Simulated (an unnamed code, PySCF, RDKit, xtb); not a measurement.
# Solving CH3FGaS+, step by step, part 2 of 2

Only the formula CH3FGaS+ is given (charge +1). Aim: find the structure of lowest free energy at 298.15 K, then its properties.

xtb, the unnamed code and PySCF; isolated molecules. The steps go on from the part before.

## 10. The final energy

Single points at CCSD(T)/def2-TZVP on the refined geometries decide the order.

c498a, CCSD(T)/def2-TZVP:

input.yaml

```yaml
crystal:
  periodic: [false, false, false]
  atoms:
    - {symbol: C, position_ang: [-0.033920, -0.300527, -0.496001]}
    - {symbol: F, position_ang: [3.876642, 0.314310, 2.040156]}
    - {symbol: Ga, position_ang: [2.225967, 0.266555, 1.644748]}
    - {symbol: S, position_ang: [0.113302, 0.251051, 1.282418]}
    - {symbol: H, position_ang: [0.344510, -1.313283, -0.629585]}
    - {symbol: H, position_ang: [-1.118699, -0.294492, -0.642619]}
    - {symbol: H, position_ang: [0.427511, 0.417141, -1.173320]}
basis:
  gaussian:
    orbitals: def2-TZVP
correlation:
  method: ccsd_t
  frozen_orbitals: {S: 5, Ga: 9, H: 0, C: 1, F: 1}
total_charge: 1
```

Started as:

```sh
dft run input.yaml --threads 2 --pin off --max-ram 4350MiB --events-out events.jsonl --progress --plain --runs-dir runs
```

What it wrote, shortened:

```text
Warning: RAYON_NUM_THREADS=2 ignored (pool sized by the plan → 2); use --threads N
Functional definition: HF
  name "HF"
[...]
1098 factors; integrals over basis functions are off by at most 1.3e-3 eV
[...]
mean field -66931.65138156 eV, -2459.6928203696 hartree, gradient 1.9e-6 eV, S^2 0.000000; 0 other end points of the search recorded, 0 dependent functions left out
16 core orbitals not correlated: weight in the atoms' cores, before any rotation towards them, 1.000 or more for the frozen orbitals, at most 0.000 for the correlated occupied ones
reference -66931.65138156 eV, -2459.6928203696 hartree; 16, 16 occupied and 133, 133 virtual orbitals, 1098 factors
second order -21.32365747 eV of doubles, -0.00000000 eV of singles
cycle   1  -21.13397406 eV  change    1.9e-1 eV  update   1.3e-1
[...]
cycle  10  -21.88006794 eV  change   -2.4e-5 eV  update   2.0e-5
perturbative correction -0.90893691 eV, -0.0334028152 hartree
Total energy: -66954.44038641 eV, -2460.5303008508 hartree
```

It took 17 s on 2 threads of Intel Xeon 6975P-C (Granite Rapids), shared host; peak memory 1.4 GiB.

## 11. c255a at CCSD(T)/def2-TZVP

input.yaml

```yaml
crystal:
  periodic: [false, false, false]
  atoms:
    - symbol: C
      position_ang: [-0.039030, 0.292421, -0.860861]
    - symbol: F
      position_ang: [2.668995, 0.039547, 0.349861]
    - symbol: Ga
      position_ang: [1.654478, -0.516986, 1.644637]
    - symbol: S
      position_ang: [-0.513619, -0.285080, 0.595213]
    - symbol: H
      position_ang: [-0.800636, 0.515238, -1.608597]
    - symbol: H
      position_ang: [1.009844, 0.460312, -1.104869]
    - symbol: H
      position_ang: [1.837354, -1.039156, 3.083129]
basis:
  gaussian:
    orbitals: def2-TZVP
total_charge: 1
correlation:
  method: ccsd_t
  frozen_orbitals: {S: 5, Ga: 9, H: 0, C: 1, F: 1}
```

Started as:

```sh
dft run input.yaml --threads 2 --pin off --max-ram 4350MiB --events-out events.jsonl --progress --plain --runs-dir runs
```

What it wrote, shortened:

```text
Warning: RAYON_NUM_THREADS=2 ignored (pool sized by the plan → 2); use --threads N
[... 2 set-up lines as earlier in the session ...]
[...]
1102 factors; integrals over basis functions are off by at most 1.2e-3 eV
[...]
mean field -66931.30541815 eV, -2459.6801064487 hartree, gradient 1.9e-6 eV, S^2 0.000000; 0 other end points of the search recorded, 0 dependent functions left out; unrestricted orbitals would lower it
16 core orbitals not correlated: weight in the atoms' cores, before any rotation towards them, 1.000 or more for the frozen orbitals, at most 0.000 for the correlated occupied ones
reference -66931.30541815 eV, -2459.6801064487 hartree; 16, 16 occupied and 133, 133 virtual orbitals, 1102 factors
second order -21.10405952 eV of doubles, -0.00000000 eV of singles
cycle   1  -20.95795548 eV  change    1.5e-1 eV  update   1.3e-1
[...]
cycle  11  -21.79093489 eV  change    3.2e-5 eV  update   1.1e-5
perturbative correction -0.93080740 eV, -0.0342065409 hartree
Total energy: -66954.02716044 eV, -2460.5151150764 hartree
```

It took 18 s on 2 threads of Intel Xeon 6975P-C (Granite Rapids), shared host; peak memory 1.4 GiB.

For c255a the log finds that unrestricted Hartree-Fock orbitals lie lower, a sign to watch the closed-shell reference there.

## 12. Free energies and the winner

Energies in kcal/mol from c498a; G adds the thermal terms to the CCSD(T)/def2-TZVP energy. The columns left of the relaxed level are at the tight-binding geometries, except for labels with r, relaxed at the screening level.

| label | SMILES | spin | r2SCAN-D4/def2-SVP | B3LYP/6-31G* | HF/def2-TZVP | MP2/def2-TZVP | CCSD(T)/def2-TZVP | G | share at equilibrium | T1 |
| --- | --- | --- | --- | --- | --- | --- | --- | --- | --- | --- |
| c498a | C[S][Ga+][F] | singlet | 0.0 | 0.0 | 0.0 | 0.0 | 0.0 | 0.0 | 100.0 % | 0.015 |
| c255a | C=[S+][GaH][F] | singlet | 6.7 | 10.9 | 8.0 | 13.0 | 9.5 | 6.8 | < 0.1 % | 0.019 |
| c874ar | [F][Ga+][CH2]S | singlet | 7.8 | 15.1 | 20.7 | 18.9 | 18.1 | 15.8 | < 0.1 % | 0.017 |

Lowest found: c498a, `C[S][Ga+][F]`, a singlet of point group Cs. Bond lengths: F2–Ga3 1.698 Å, C1–S4 1.868 Å, Ga3–S4 2.144 Å, C1–H5 1.089 Å, C1–H6 1.095 Å, C1–H7 1.089 Å. Angles: F2–Ga3–S4 176.1°, C1–S4–Ga3 103.9°, S4–C1–H5 111.3°, S4–C1–H6 101.8°, S4–C1–H7 111.4°, H5–C1–H6 109.4°, H5–C1–H7 112.9°, H6–C1–H7 109.4°.

```xyz
7

C    -0.0339   -0.3005   -0.4960
F     3.8766    0.3143    2.0402
Ga    2.2260    0.2666    1.6447
S     0.1133    0.2511    1.2824
H     0.3445   -1.3133   -0.6296
H    -1.1187   -0.2945   -0.6426
H     0.4275    0.4171   -1.1733
```

## 13. Density, orbitals and dipole (PBE0/def2-TZVPD)

input.yaml

```yaml
crystal:
  periodic: [false, false, false]
  atoms:
    - symbol: C
      position_ang: [-0.033920, -0.300527, -0.496001]
    - symbol: F
      position_ang: [3.876642, 0.314310, 2.040156]
    - symbol: Ga
      position_ang: [2.225967, 0.266555, 1.644748]
    - symbol: S
      position_ang: [0.113302, 0.251051, 1.282418]
    - symbol: H
      position_ang: [0.344510, -1.313283, -0.629585]
    - symbol: H
      position_ang: [-1.118699, -0.294492, -0.642619]
    - symbol: H
      position_ang: [0.427511, 0.417141, -1.173320]
basis:
  gaussian:
    orbitals: def2-TZVPD
total_charge: 1
hamiltonian:
  xc: pbe0
output: {forces: true, orbitals: {seedname: orbitals}}
```

Started as:

```sh
dft run input.yaml --threads 2 --pin off --max-ram 4350MiB --events-out events.jsonl --progress --plain --runs-dir runs
```

What it wrote, shortened:

```text
Warning: RAYON_NUM_THREADS=2 ignored (pool sized by the plan → 2); use --threads N
Functional definition: PBE0
  name "PBE0"
[...]
1263 factors; their error is unknown
[...]
mean field -66997.21953678 eV, -2462.1024056304 hartree, gradient 5.0e-5 eV, S^2 0.000000; 0 other end points of the search recorded, 0 dependent functions left out
[...]
reference -66997.21957491 eV, -2462.1024070316 hartree; 32, 32 occupied and 172, 172 virtual orbitals, 1263 factors
Total energy: -66997.21957491 eV, -2462.1024070316 hartree
Atom 0 at    -0.033920    -0.300527    -0.496001 Å, force     0.062994     0.094413     0.310076 eV/Å
Atom 1 at     3.876642     0.314310     2.040156 Å, force    -0.477229    -0.018304    -0.128207 eV/Å
Atom 2 at     2.225967     0.266555     1.644748 Å, force    -0.075811     0.006168     0.007721 eV/Å
Atom 3 at     0.113302     0.251051     1.282418 Å, force     0.450943    -0.158698    -0.438710 eV/Å
Atom 4 at     0.344510    -1.313283    -0.629585 Å, force    -0.018869     0.093263     0.063787 eV/Å
Atom 5 at    -1.118699    -0.294492    -0.642619 Å, force     0.083326     0.021201     0.080413 eV/Å
Atom 6 at     0.427511     0.417141    -1.173320 Å, force    -0.025354    -0.038043     0.104920 eV/Å
Dipole moment:    -0.440257    -0.113384    -0.425896 e Å
```

Run time: 3.9 s. Hardware: 2 threads of Intel Xeon 6975P-C (Granite Rapids), shared host.

## 14. Frequencies after a tight-binding relaxation (GFN2-xTB)

start.xyz

```xyz
7
c498a
C     -0.033920    -0.300527    -0.496001
F      3.876642     0.314310     2.040156
Ga     2.225967     0.266555     1.644748
S      0.113302     0.251051     1.282418
H      0.344510    -1.313283    -0.629585
H     -1.118699    -0.294492    -0.642619
H      0.427511     0.417141    -1.173320
```

Started as:

```sh
xtb start.xyz --gfn 2 --ohess tight --chrg 1
```

What it wrote, shortened:

```text
* xtb version 6.7.1
[...]
          :  # basis functions                  31          :
[...]
          :  # electrons                        22          :
[...]
          :  Hamiltonian                  GFN2-xTB          :
[...]
          :  net charge                          1          :
          :  unpaired electrons                  0          :
[...]
   *** convergence criteria satisfied after 12 iterations ***
[...]
   *** GEOMETRY OPTIMIZATION CONVERGED AFTER 9 ITERATIONS ***
[...]
   *** convergence criteria satisfied after 3 iterations ***
[...]
         ::                     SUMMARY                     ::
         :::::::::::::::::::::::::::::::::::::::::::::::::::::
         :: total energy             -12.453088582151 Eh    ::
         :: gradient norm              0.000466675401 Eh/a0 ::
         :: HOMO-LUMO gap              0.951592443780 eV    ::
         ::.................................................::
         :: SCC energy               -12.518161891979 Eh    ::
         :: -> isotropic ES            0.128503621011 Eh    ::
         :: -> anisotropic ES         -0.004922179140 Eh    ::
         :: -> anisotropic XC          0.007726510240 Eh    ::
         :: -> dispersion             -0.003110187965 Eh    ::
         :: repulsion energy           0.065073309828 Eh    ::
         :: add. restraining           0.000000000000 Eh    ::
         :: total charge               1.000000000000 e     ::
         :::::::::::::::::::::::::::::::::::::::::::::::::::::
[...]
        11        2.0000           -0.6040034             -16.4358 (HOMO)
        12                         -0.5690330             -15.4842 (LUMO)
[...]
     #   Z          covCN         q      C6AA      α(0)
     1   6 C        3.744    -0.128    23.028     6.846
     2   9 F        0.693    -0.153    10.779     3.876
     3  31 Ga       1.548     0.554   213.396    33.316
     4  16 S        1.826     0.284   129.996    19.190
     5   1 H        0.925     0.137     1.480     1.903
     6   1 H        0.925     0.169     1.270     1.762
     7   1 H        0.925     0.137     1.480     1.903
[...]
          | TOTAL ENERGY              -12.453088582151 Eh   |
          | TOTAL ENTHALPY            -12.407357762886 Eh   |
          | TOTAL FREE ENERGY         -12.446654060417 Eh   |
          | GRADIENT NORM               0.000466677613 Eh/α |
[...]
```

## 15. Electronic excitations (TD-PBE0/def2-SVPD)

An in-house driver calls PySCF's response routines at TD-PBE0/def2-SVPD; it has no typed input.

What it wrote:

```text
coarse grid: 31632 points
cycle   1  E = -2461.4381275012  dE =  2.315e-02  |g| = 7.964e-01  |ddm| = 3.260e+00
cycle   2  E = -2461.0982364453  dE =  3.399e-01  |g| = 1.643e+00  |ddm| = 2.528e+00
cycle   3  E = -2461.5479660015  dE = -4.497e-01  |g| = 2.372e-01  |ddm| = 1.554e+00
cycle   4  E = -2461.5568701245  dE = -8.904e-03  |g| = 6.571e-02  |ddm| = 2.978e-01
cycle   5  E = -2461.5576132776  dE = -7.432e-04  |g| = 1.991e-02  |ddm| = 9.926e-02
cycle   6  E = -2461.5577362524  dE = -1.230e-04  |g| = 4.742e-03  |ddm| = 3.962e-02
cycle   7  E = -2461.5577437215  dE = -7.469e-06  |g| = 8.326e-04  |ddm| = 7.914e-03
final grid: 63968 points
cycle   8  E = -2461.5577402673  dE =  6.524e-08  |g| = 1.067e-03  |ddm| = 2.726e-03
cycle   9  E = -2461.5577399795  dE =  2.878e-07  |g| = 1.598e-03  |ddm| = 2.564e-03
cycle  10  E = -2461.5577405236  dE = -5.440e-07  |g| = 2.129e-04  |ddm| = 1.441e-03
cycle  11  E = -2461.5577405316  dE = -8.044e-09  |g| = 3.134e-05  |ddm| = 1.942e-04
cycle  12  E = -2461.5577405319  dE = -2.556e-10  |g| = 4.400e-06  |ddm| = 3.907e-05
converged SCF energy = -2461.5577405319

Static polarisability (au): isotropic 53.348, principal 39.301 45.783 74.959

Singlet excitations
state   eV       nm        f      main configurations
  1   3.3180    373.7   0.00646   H->L 1.00
  2   4.5118    274.8   0.00029   H->L+1 0.99
  3   5.2477    236.3   0.00885   H-1->L 0.53, H->L+2 0.46
  4   6.0477    205.0   0.09953   H->L+2 0.39, H-1->L 0.30, H-2->L 0.17
  5   6.5438    189.5   0.00259   H-1->L+1 0.79, H-2->L 0.17
  6   6.9144    179.3   0.14654   H-2->L 0.57, H-1->L+1 0.10, H-1->L 0.10
  7   7.0978    174.7   0.00389   H-3->L 0.59, H-5->L 0.32, H-1->L+2 0.08
  8   7.1702    172.9   0.02192   H-4->L 0.92

Triplet excitations (Tamm-Dancoff, eV): 2.7747 4.2614 4.4114
```

The roots found:

| excited state | energy (eV) | strength |
| --- | --- | --- |
| 1 | 3.318 | 0.0065 |
| 2 | 4.512 | 0.0003 |
| 3 | 5.248 | 0.0089 |
| 4 | 6.048 | 0.0995 |
| 5 | 6.544 | 0.0026 |
| 6 | 6.914 | 0.1465 |
| 7 | 7.098 | 0.0039 |
| 8 | 7.170 | 0.0219 |

## 16. NMR shieldings (GIAO PBE0/pcSseg-1)

An in-house driver calls PySCF's response routines at GIAO PBE0/pcSseg-1; it has no typed input.

What it wrote:

```text
coarse grid: 31632 points
cycle   1  E = -2461.6131979925  dE =  2.027e-02  |g| = 1.224e+00  |ddm| = 2.707e+00
cycle   2  E = -2461.1233289283  dE =  4.899e-01  |g| = 2.154e+00  |ddm| = 2.221e+00
cycle   3  E = -2461.7634148263  dE = -6.401e-01  |g| = 4.115e-01  |ddm| = 1.462e+00
cycle   4  E = -2461.7871595271  dE = -2.374e-02  |g| = 9.523e-02  |ddm| = 2.512e-01
cycle   5  E = -2461.7881691083  dE = -1.010e-03  |g| = 3.400e-02  |ddm| = 1.068e-01
cycle   6  E = -2461.7885072303  dE = -3.381e-04  |g| = 7.647e-03  |ddm| = 4.981e-02
cycle   7  E = -2461.7885227129  dE = -1.548e-05  |g| = 1.057e-03  |ddm| = 8.713e-03
cycle   8  E = -2461.7885230056  dE = -2.927e-07  |g| = 4.363e-04  |ddm| = 1.374e-03
final grid: 63968 points
cycle   9  E = -2461.7885185362  dE =  2.756e-08  |g| = 6.041e-04  |ddm| = 9.020e-04
cycle  10  E = -2461.7885184391  dE =  9.713e-08  |g| = 8.837e-04  |ddm| = 1.127e-03
cycle  11  E = -2461.7885186307  dE = -1.916e-07  |g| = 9.448e-05  |ddm| = 6.583e-04
cycle  12  E = -2461.7885186322  dE = -1.526e-09  |g| = 1.064e-05  |ddm| = 5.681e-05
cycle  13  E = -2461.7885186322  dE = -2.365e-11  |g| = 3.401e-06  |ddm| = 8.131e-06
converged SCF energy = -2461.7885186322

GIAO shielding tensors (ppm)
atom      isotropic    diamagn.    paramagn.     s11        s22        s33       span
  0 C      164.994     251.415     -86.421    152.153    152.198    190.630     38.477
  1 F      227.501     471.394    -243.893     95.708    107.635    479.159    383.450
  2 Ga    1710.148    2637.693    -927.546   1253.457   1353.211   2523.775   1270.317
  3 S      478.076    1054.066    -575.990    299.241    342.011    792.975    493.734
  4 H       28.021      28.590      -0.570     21.912     26.291     35.860     13.948
  5 H       28.098      27.973       0.125     22.770     24.432     37.093     14.323
  6 H       28.022      28.886      -0.864     21.911     26.296     35.859     13.947
```

Isotropic shieldings, averaged over atoms that the bond graph makes equivalent (absolute, not shifts):

| atoms | shielding (ppm) |
| --- | --- |
| C1 | 165.0 |
| F2 | 227.5 |
| Ga3 | 1710.1 |
| S4 | 478.1 |
| H5, H6, H7 | 28.05 |

## 17. One electron fewer at the same geometry (PBE0/def2-TZVPD)

input.yaml, as its differences from that of step 13:

```diff
@@ -20,5 +20,7 @@
     orbitals: def2-TZVPD
-total_charge: 1
+total_charge: 2
+magnetization:
+  spin_polarized: true
+  initial_magnetization: 1
 hamiltonian:
-  xc: pbe0
-output: {forces: true, orbitals: {seedname: orbitals}}
+  xc: {name: PBE0}
```

Started as:

```sh
dft run input.yaml --threads 2 --pin off --max-ram 4350MiB --events-out events.jsonl --progress --plain --runs-dir runs
```

What it wrote:

```text
Warning: RAYON_NUM_THREADS=2 ignored (pool sized by the plan → 2); use --threads N
[... 2 set-up lines as earlier in the session ...]
  parameter a = 0.25
  parameter kappa = 0.804
  parameter beta = 0.06672455060314922
  exchange = (1 - a)*pbe_x(kappa = kappa, mu = beta*pi^2/3) + a*exact_x
  correlation = pbe_c(beta = beta)
1263 factors; their error is unknown
mean field evaluation 1: about -66957.1143 eV, gradient 8.5e1 eV
mean field evaluation 2: about -66706.3438 eV, gradient 1.9e2 eV
mean field evaluation 4: about -66979.5125 eV, gradient 2.0e1 eV
mean field evaluation 8: about -66981.3735 eV, gradient 2.3e-1 eV
mean field evaluation 16: about -66981.5678 eV, gradient 1.8e-3 eV
mean field -66981.56777663 eV, -2461.5272140540 hartree, gradient 8.9e-6 eV, S^2 0.755796; 0 other end points of the search recorded, 0 dependent functions left out
reference -66981.56781349 eV, -2461.5272154085 hartree; 32, 31 occupied and 172, 173 virtual orbitals, 1263 factors
Total energy: -66981.56781349 eV, -2461.5272154085 hartree
```

Wall time 6 s (2 threads of Intel Xeon 6975P-C (Granite Rapids), shared host); peak memory 0.72 GiB.

Difference from the parent: 15.65 eV.

## 18. One electron more at the same geometry (PBE0/def2-TZVPD)

input.yaml

```yaml
crystal:
  periodic: [false, false, false]
  atoms:
    - {symbol: C, position_ang: [-0.033920, -0.300527, -0.496001]}
    - {symbol: F, position_ang: [3.876642, 0.314310, 2.040156]}
    - {symbol: Ga, position_ang: [2.225967, 0.266555, 1.644748]}
    - {symbol: S, position_ang: [0.113302, 0.251051, 1.282418]}
    - {symbol: H, position_ang: [0.344510, -1.313283, -0.629585]}
    - {symbol: H, position_ang: [-1.118699, -0.294492, -0.642619]}
    - {symbol: H, position_ang: [0.427511, 0.417141, -1.173320]}
basis:
  gaussian: {orbitals: def2-TZVPD}
magnetization: {spin_polarized: true, initial_magnetization: 1}
hamiltonian: {xc: pbe0}
scf: {lower_state_search: off}
```

Started as:

```sh
dft run input.yaml --threads 2 --pin off --max-ram 4350MiB --events-out events.jsonl --progress --plain --runs-dir runs
```

What it wrote, shortened:

```text
Warning: RAYON_NUM_THREADS=2 ignored (pool sized by the plan → 2); use --threads N
[... 2 set-up lines as earlier in the session ...]
[...]
1263 factors; their error is unknown
[...]
mean field -67003.77403470 eV, -2462.3432789861 hartree, gradient 4.8e-6 eV, S^2 0.753912; 0 other end points of the search recorded, 0 dependent functions left out
reference -67003.77408744 eV, -2462.3432809240 hartree; 33, 32 occupied and 171, 172 virtual orbitals, 1263 factors
Total energy: -67003.77408744 eV, -2462.3432809240 hartree
Checks for a lower state left out: stability, starts, cluster_reference, orbital_swaps, neighbouring_geometries, increment
```

Wall time 4.2 s (2 threads of Intel Xeon 6975P-C (Granite Rapids), shared host); peak memory 0.65 GiB.

Parent less the species with the added electron: 6.55 eV.

## 19. The triplet at the same geometry (PBE0/def2-TZVPD)

input.yaml, as its differences from that of step 18:

```diff
@@ -11,5 +11,9 @@
 basis:
-  gaussian: {orbitals: def2-TZVPD}
-magnetization: {spin_polarized: true, initial_magnetization: 1}
-hamiltonian: {xc: pbe0}
-scf: {lower_state_search: off}
+  gaussian:
+    orbitals: def2-TZVPD
+total_charge: 1
+magnetization:
+  spin_polarized: true
+  initial_magnetization: 2
+hamiltonian:
+  xc: {name: PBE0}
```

Started as:

```sh
dft run input.yaml --threads 2 --pin off --max-ram 4350MiB --events-out events.jsonl --progress --plain --runs-dir runs
```

What it wrote, shortened:

```text
Warning: RAYON_NUM_THREADS=2 ignored (pool sized by the plan → 2); use --threads N
[... 7 set-up lines as earlier in the session ...]
1263 factors; their error is unknown
mean field evaluation 1: about -66979.2805 eV, gradient 6.5e1 eV
mean field evaluation 2: about -66825.3514 eV, gradient 1.8e2 eV
mean field evaluation 4: about -66993.1380 eV, gradient 1.5e1 eV
mean field evaluation 8: about -66994.0336 eV, gradient 2.1e-1 eV
mean field evaluation 16: about -66994.2298 eV, gradient 3.1e-3 eV
mean field -66994.22979886 eV, -2461.9925347883 hartree, gradient 1.9e-5 eV, S^2 2.007907; 4 other end points of the search recorded, 0 dependent functions left out
reference -66994.22984934 eV, -2461.9925366433 hartree; 33, 31 occupied and 171, 173 virtual orbitals, 1263 factors
Total energy: -66994.22984934 eV, -2461.9925366433 hartree
```

It took 7.8 s on 2 threads of Intel Xeon 6975P-C (Granite Rapids), shared host; peak memory 0.74 GiB.

It lies 2.99 eV above the singlet.

## 20. Summary of results

What follows sums up all 2 parts.

| quantity | value |
| --- | --- |
| lowest structure found | C[S][Ga+][F], singlet, Cs |
| next finalist | C=[S+][GaH][F], singlet, 6.8 kcal/mol higher in G |
| share at equilibrium, among the finalists | 100.0 % |
| funnel | 80 starts, 48 minima at GFN2-xTB, 7 screening runs, 1 rescued, 4 relaxed, 3 ranked |
| harmonic wavenumbers, lowest and highest (B3LYP/6-31G*) | 88 and 3225 cm⁻¹ |
| rotational constants, same geometry | 0.5051, 0.05964, 0.05391 cm⁻¹ |
| HOMO energy (PBE0/def2-TZVPD) | -13.46 eV |
| LUMO energy (PBE0/def2-TZVPD) | -8.54 eV |
| HOMO–LUMO gap (PBE0/def2-TZVPD) | 4.92 eV |
| lowest excitation (TD-PBE0/def2-SVPD) | 3.32 eV (f = 0.006) |
| strongest of the states computed, same level | 6.91 eV (f = 0.147) |
| lowest triplet excitation, same level, Tamm-Dancoff | 2.77 eV |
| vertical ionisation energy | 15.65 eV |
| vertical recombination energy (electron added) | 6.55 eV |
| vertical triplet less singlet | +2.99 eV |

**Reading.** `C[S][Ga+][F]` comes out lowest. Among the finalists first place is clear (6.8 kcal/mol); structures outside the list aren't covered. r2SCAN-D4/def2-SVP, B3LYP/6-31G*, HF/def2-TZVP and MP2/def2-TZVP already put its bonding pattern lowest among the structures in one piece. A loose complex, c527a, lay -1.7 kcal/mol from the best structure in one piece at the screening level; it was neither relaxed nor ranked, and may be the true minimum. The search is not exhaustive (a finite list of starts, one conformer a finalist), so a lower isomer can't be ruled out. Patterns outside the rules of the enumeration were met only by chance.
